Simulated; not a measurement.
# Cs3VO3: a trial structure relaxed

Where does Cs3VO3 go from the start given, Ca3PCl3 type (Pm-3m, No. 221)?

Program: an electronic-structure code. Level of theory: DFT PBE, scalar-relativistic, plane waves, PAW. These are calculated values, not measurements.

## 1. The starting structure

Symmetry: Pm-3m, No. 221, cubic system. Conventional cell: a = 5.662 Å, b = 5.662 Å, c = 5.662 Å, α = 90.00°, β = 90.00°, γ = 90.00°. Cs (site symmetry 4/mmm) is surrounded by 2 V at 2.83 Å and 4 O at 2.83 Å. V (site symmetry m-3m) is surrounded by 6 Cs at 2.83 Å. Around O (site symmetry 4/mmm) lie 4 Cs at 2.83 Å.

Coordinates:

```cif
data_structure
_symmetry_space_group_name_H-M 'Pm-3m'
_symmetry_Int_Tables_number 221
_cell_length_a 5.6615
_cell_length_b 5.6615
_cell_length_c 5.6615
_cell_angle_alpha 90.000
_cell_angle_beta 90.000
_cell_angle_gamma 90.000
_cell_volume 181.47
loop_
_atom_site_label
_atom_site_type_symbol
_atom_site_symmetry_multiplicity
_atom_site_Wyckoff_symbol
_atom_site_fract_x
_atom_site_fract_y
_atom_site_fract_z
_atom_site_occupancy
Cs1 Cs 3 d 0.50000 0.00000 0.00000 1
V1 V 1 a 0.00000 0.00000 0.00000 1
O1 O 3 c 0.00000 0.50000 0.50000 1
```

## 2. Quick check of gap, pressure and forces

input.yaml reads:

```yaml
crystal:
  lattice:
    - [5.6615367638, 0.0, 0.0]
    - [0.0, 5.6615367638, 0.0]
    - [0.0, 0.0, 5.6615367638]
  atoms:
    - { symbol: Cs, position: [0.5, 0.0, 0.0] }
    - { symbol: Cs, position: [0.0, 0.5, 0.0] }
    - { symbol: Cs, position: [0.0, 0.0, 0.5] }
    - { symbol: V, position: [0.0, 0.0, 0.0], spin: 2.0 }
    - { symbol: O, position: [0.0, 0.5, 0.5] }
    - { symbol: O, position: [0.5, 0.0, 0.5] }
    - { symbol: O, position: [0.5, 0.5, 0.0] }
basis:
  ecutwfc: 420
kpoints:
  mp_grid: { grid: [4, 4, 4] }
hamiltonian:
  xc: pbe
scf:
  occupations: { method: gaussian, width: 0.1 }
  lower_state_search: "off"
output:
  forces: true
  stress: true
  eigenvalues: true
  populations: true
magnetization:
  spin_polarized: true
```

Launch:

```
$ dft run input.yaml --threads 1 --pin off --max-ram 2560MiB --backend cpu --events-out ev --progress --plain --runs-dir out
```

Output, shortened:

```text
[...]
SCF converged after 28 iterations
an eigenvalue changed by more than its tolerance at an iteration that met the thresholds in force, so the SCF went on 2 times, its first undamped step at iteration 26: the last check found none over its tolerance
Magnetization: 7.6720 μB (32.8360 up, 25.1640 down)
Absolute magnetization: 7.7224 μB (∫|ρ↑−ρ↓|, with the PAW one-centre terms)
Spin contamination: 0.0330 ħ² per cell (⟨S²⟩ above its minimum at these occupations)
[...]
  atom   5  O      0.00000000     0.00000000     0.00000000
  atom   6  O      0.00000000    -0.00000000    -0.00000000
  atom   7  O     -0.00000000    -0.00000000     0.00000000
[...]
--- Stress (GPa, compression-positive) ---
        3.905215       0.000000       0.000000
       -0.000000       3.905215       0.000000
        0.000000       0.000000       3.905215
  P = ⅓ Tr σ = 3.9052 GPa (39.052 kbar)
--- Band table (eV; the first three rows and the last of 20) ---
[...]
--- Löwdin populations: 7 sites ---
  site symbol       q [e]    m [muB]
     0     Cs      7.9461     0.0627
     1     Cs      7.9461     0.0627
     2     Cs      7.9461     0.0627
     3      V     12.9214     4.3678
     4      O      6.8067     0.9618
     5      O      6.8067     0.9618
     6      O      6.8067     0.9618
  spilling = 0.014141 (of n_electrons = 58.000000)
```

Run time: 27 s. Hardware: 1 thread of Arm Neoverse V2, shared host; peak memory 0.51 GiB.

Per atom:

```tsv
atom	moment in the atom's sphere (μB)	Löwdin electrons
Cs1	0.09	7.95
Cs2	0.09	7.95
Cs3	0.09	7.95
V4	3.52	12.92
O5	0.92	6.81
O6	0.92	6.81
O7	0.92	6.81
```

The Löwdin counts miss 0.82 of the 58 electrons, which the atomic orbitals do not span, so they are no charges.

From the probe: pressure 3.9 GPa, largest force 0.00 eV/Å, gap on this mesh none (metal). The gap decides the next run's mesh: 8×8×8 points.

[end of part 1 of 4]
